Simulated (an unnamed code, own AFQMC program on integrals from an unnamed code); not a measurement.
# NiGe+ (sextet): quantum Monte Carlo beside coupled cluster, def2-TZVP, part 2 of 2

unnamed code, Gaussian basis, and an in-house AFQMC program on its integrals; all values are calculated; def2-TZVP, frozen cores.

**12. Phaseless AFQMC, CISD trial on UHF**

It reads the integrals that the CCSD(T) run on this determinant wrote.

Command:

```console
$ afqmc ham --method phaseless --trial cisd --walkers 2900 --populations 20 --least-time 60 --time-step 0.005 --steps-per-block 50 --equilibration-blocks 40 --max-blocks 4000 --target-error 0.00021 --factor-cut 1e-05 --start spin_pure --seed 9910 --release-times 0.24,0.6,1.2,1.8,2.6 --release-step 0.04 --release-every 3 --taylor-order 6
```

Log:

```text
orbitals 70  electrons 9 4  factors 584 of 761
reference energy -3581.91292627 Eh
CCSD correlation -0.29923825 Eh in 17 cycles, weight of the determinant in the CISD state 0.8873
energy of the start -3582.210410 Eh
 block  time / (1/Eh)  mean weight  energy / Eh
     1     0.250  1.0008  -3582.210785
     2     0.500  0.9998  -3582.213686
     3     0.750  1.0001  -3582.215101
     4     1.000  0.9998  -3582.216860
     5     1.250  1.0000  -3582.216888
     6     1.500  0.9997  -3582.220053
     7     1.750  1.0001  -3582.218894
     8     2.000  1.0002  -3582.220087
     9     2.250  1.0005  -3582.219947
    10     2.500  0.9999  -3582.220734
    11     2.750  0.9998  -3582.220533
    13     3.250  0.9995  -3582.220067
    15     3.750  1.0004  -3582.219679
    17     4.250  0.9996  -3582.221819
    19     4.750  0.9994  -3582.222289
    21     5.250  0.9999  -3582.221413
    23     5.750  0.9997  -3582.221774
    25     6.250  0.9995  -3582.222505
    27     6.750  1.0001  -3582.220377
    29     7.250  1.0003  -3582.222217
    31     7.750  0.9995  -3582.221860
    33     8.250  0.9999  -3582.221445
    35     8.750  1.0002  -3582.220039
    37     9.250  0.9996  -3582.221738
    39     9.750  0.9986  -3582.221620
    41    10.250  1.0002  -3582.221911
    43    10.750  0.9994  -3582.221372
    45    11.250  0.9993  -3582.219867
    47    11.750  0.9999  -3582.220234
    49    12.250  1.0001  -3582.222548
    51    12.750  1.0000  -3582.221481
    53    13.250  0.9990  -3582.220864
    55    13.750  0.9999  -3582.221417
    57    14.250  1.0000  -3582.222146
    59    14.750  0.9998  -3582.220147
    61    15.250  0.9995  -3582.220864
    63    15.750  1.0007  -3582.219317
    65    16.250  0.9999  -3582.219313
    67    16.750  1.0002  -3582.220560
    69    17.250  0.9998  -3582.221708
    71    17.750  1.0008  -3582.221110
    73    18.250  0.9992  -3582.220802
    75    18.750  0.9997  -3582.220727
    77    19.250  1.0009  -3582.222006
    79    19.750  0.9996  -3582.219544
    81    20.250  0.9996  -3582.219912
    83    20.750  0.9997  -3582.220845
    85    21.250  0.9995  -3582.220391
    87    21.750  1.0002  -3582.220017
    89    22.250  0.9999  -3582.220143
    91    22.750  0.9994  -3582.220246
    93    23.250  0.9995  -3582.219887
    95    23.750  0.9998  -3582.218926
    97    24.250  1.0004  -3582.219993
    99    24.750  1.0006  -3582.220547
error from the spread of 20 populations
released: time / (1/Eh)  energy / Eh  error  mean overlap
  0.24  -3582.221176  0.000157  0.9995
  0.60  -3582.221340  0.000154  0.9961
  1.20  -3582.218009  0.003399  0.9941
  1.80  -3582.221059  0.000283  0.9997
  2.60  -3582.222020  0.000366  0.9874
energy -3582.220758 +/- 0.000132 Eh
```

Hardware: 1 × NVIDIA H100 80GB HBM3 with 2 threads of AMD EPYC 7R13 (Zen 3), shared host.

Energy -97477.1927 ± 0.0036 eV. Caveats: constraint bias not in the error.

**13. Phaseless AFQMC, single-determinant trial on UHF**

It reads the integrals that the CCSD(T) run on this determinant wrote.

Command:

```console
$ afqmc ham --method phaseless --trial hf --walkers 2900 --populations 20 --least-time 40 --time-step 0.005 --steps-per-block 20 --equilibration-blocks 160 --max-blocks 4000 --target-error 0.0010500000000000002 --factor-cut 1e-05 --start spin_pure --seed 7093 --taylor-order 6
```

Log:

```text
orbitals 70  electrons 9 4  factors 584 of 761
reference energy -3581.91292627 Eh
CCSD correlation -0.29923825 Eh in 17 cycles, weight of the determinant in the CISD state 0.8873
energy of the start -3581.913486 Eh
 block  time / (1/Eh)  mean weight  energy / Eh
     1     0.100  1.0027  -3582.047081
     2     0.200  1.0037  -3582.105357
     3     0.300  1.0021  -3582.133453
     4     0.400  1.0024  -3582.146762
     5     0.500  1.0010  -3582.159898
     6     0.600  1.0014  -3582.170268
     7     0.700  1.0011  -3582.182008
     8     0.800  1.0005  -3582.182860
     9     0.900  1.0006  -3582.189307
    10     1.000  1.0009  -3582.189259
    17     1.700  1.0004  -3582.209653
    25     2.500  1.0000  -3582.211108
    33     3.300  0.9998  -3582.217179
    41     4.100  0.9993  -3582.215572
    49     4.900  0.9994  -3582.215027
    57     5.700  1.0006  -3582.223151
    65     6.500  0.9995  -3582.216443
    73     7.300  1.0002  -3582.214506
    81     8.100  0.9996  -3582.218370
    89     8.900  1.0003  -3582.223799
    97     9.700  0.9989  -3582.212355
   105    10.500  1.0001  -3582.216162
   113    11.300  1.0003  -3582.224757
   121    12.100  0.9996  -3582.225834
   129    12.900  0.9997  -3582.218765
   137    13.700  1.0002  -3582.209470
   145    14.500  0.9995  -3582.213821
   153    15.300  1.0004  -3582.214419
   161    16.100  0.9997  -3582.221123
   169    16.900  1.0009  -3582.221384
   177    17.700  1.0000  -3582.217561
   185    18.500  1.0001  -3582.216985
   193    19.300  1.0002  -3582.212434
   201    20.100  0.9997  -3582.216484
   209    20.900  0.9999  -3582.213241
   217    21.700  0.9998  -3582.221511
   225    22.500  0.9992  -3582.215049
   233    23.300  1.0002  -3582.220017
   241    24.100  0.9999  -3582.214262
   249    24.900  1.0001  -3582.217076
   257    25.700  0.9993  -3582.215535
   265    26.500  0.9999  -3582.221950
   273    27.300  1.0006  -3582.223635
   281    28.100  0.9998  -3582.217911
   289    28.900  1.0000  -3582.212550
   297    29.700  1.0001  -3582.212706
   305    30.500  1.0005  -3582.217654
   313    31.300  1.0004  -3582.219080
   321    32.100  0.9994  -3582.218532
   329    32.900  1.0005  -3582.213545
   337    33.700  0.9996  -3582.223971
error from the spread of 20 populations
energy -3582.217421 +/- 0.001090 Eh
```

Energy -97477.1019 ± 0.0297 eV. Caveats: constraint bias not in the error.

**14. All levels side by side**

On the UHF determinant, counted from CCSDT(Q) (a yardstick, not exact):

| level | energy (eV) | from CCSDT(Q) (meV) | statistical error (meV) |
| --- | --- | --- | --- |
| HF | -97468.8161 | +8417.7 |  |
| MP2 | -97476.7664 | +467.4 |  |
| CCSD | -97476.9588 | +275.0 |  |
| CCSD(T) | -97477.1940 | +39.9 |  |
| CCSDT(Q) | -97477.2339 | 0.0 |  |
| Phaseless AFQMC, CISD trial, step 0.005, 2900 walkers | -97477.1927 | +41.2 | 3.6 |
| Phaseless AFQMC, single-determinant trial, step 0.005, 2900 walkers | -97477.1019 | +132.0 | 29.7 |

The functionals' totals stand on their own zeros and serve differences with other points: PBE -97534.690 eV; r2SCAN -97549.533 eV; PBE0 -97536.640 eV; B3LYP -97552.398 eV; wB97M-V -97544.619 eV; B2PLYP -97530.717 eV.

**15. Results**

This closing draws on all 2 parts.

```
                                                      quantity              value
                                  CCSD(T) on UHF from CCSDT(Q)          +39.9 meV
              Phaseless AFQMC, CISD trial on UHF from CCSDT(Q)    +41.2 ± 3.6 meV
Phaseless AFQMC, single-determinant trial on UHF from CCSDT(Q)  +132.0 ± 29.7 meV
```

On UHF the phaseless walk with the CISD trial lies +41.2 meV from CCSDT(Q), 11 times its error bar. Error bars are statistical and leave out the constraint, the time step and what remains of the start.
